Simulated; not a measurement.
# KYTe2: a single-point run

Wanted: a converged single-point run for KYTe2, and a check of what comes out. The structure is shown as the input types it.

Program: an electronic-structure code. Level of theory: density functional or hybrid calculation with the settings of its input, plane waves (as first typed). These are calculated values, not measurements.

1 further run of the same task is left out (for a known fault of the program). Runs told in other sessions of the task aren't counted.

## Step 1: The system as given

It takes space group R-3m (No. 166, trigonal). Conventional cell: a = 4.493 Å, b = 4.493 Å, c = 24.513 Å, α = 90.00°, β = 90.00°, γ = 120.00°. K (site symmetry -3m) is surrounded by 6 Te at 3.51 Å. Around Y (site symmetry -3m) lie 6 Te at 3.11 Å. Te (site symmetry 3m) has 3 Y at 3.11 Å and 3 K at 3.51 Å in its first shell of neighbours.

Structure file:

```
CELL_PARAMETERS angstrom
2.24645 1.29699 8.17091
-2.24645 1.29699 8.17091
0.00000 -2.59397 8.17091
ATOMIC_POSITIONS crystal
K 0.50000 0.50000 0.50000
Y 0.00000 0.00000 0.00000
Te 0.26339 0.26339 0.26339
Te 0.73661 0.73661 0.73661
```

## Step 2: Running it

Input file input.yaml:

```yaml
crystal:
  lattice:
    - [2.2464463762, 1.29698642, 8.17091017]
    - [-2.2464463762, 1.29698642, 8.17091017]
    - [0.0, -2.59397284, 8.17091017]
  atoms:
    - { symbol: K, position: [0.5, 0.5, 0.5] }
    - { symbol: "Y", position: [0.0, 0.0, 0.0] }
    - { symbol: Te, position: [0.2633948866, 0.2633948866, 0.2633948866] }
    - { symbol: Te, position: [0.7366051134, 0.7366051134, 0.7366051134] }
kpoints:
  mp_grid: { grid: [4, 4, 4] }
hamiltonian:
  xc: r2scan
scf:
  occupations: { method: fixed }
  n_extra_bands: 5
  max_iter: 84
output:
  forces: true
  stress: true
  eigenvalues: true
total_charge: -2
```

Launch:

```bash
dft run input.yaml --threads 4 --pin off --max-ram 4608MiB --backend cpu --events-out ev --progress --plain --runs-dir out
```

Q: Will this input give a usable result? If not, why, and what should change?

The run converged and reported no error, with warnings (band overlap at count, metallic iterate). That alone doesn't make the input a sound one.

Look at the input: total_charge is -2. The net charge is not the one intended, so the run treats another number of electrons.

To check: delete total_charge (the default then holds).

Run times: of two timed runs behind this (inputs of 4 atoms), the shorter took 4.8 s of wall time and the longer 6.8 s, on 4 threads of Arm Neoverse N1. Among them: r2SCAN single point, 4.8 s. The hosts were shared, so the times are rough. The program was a development build.
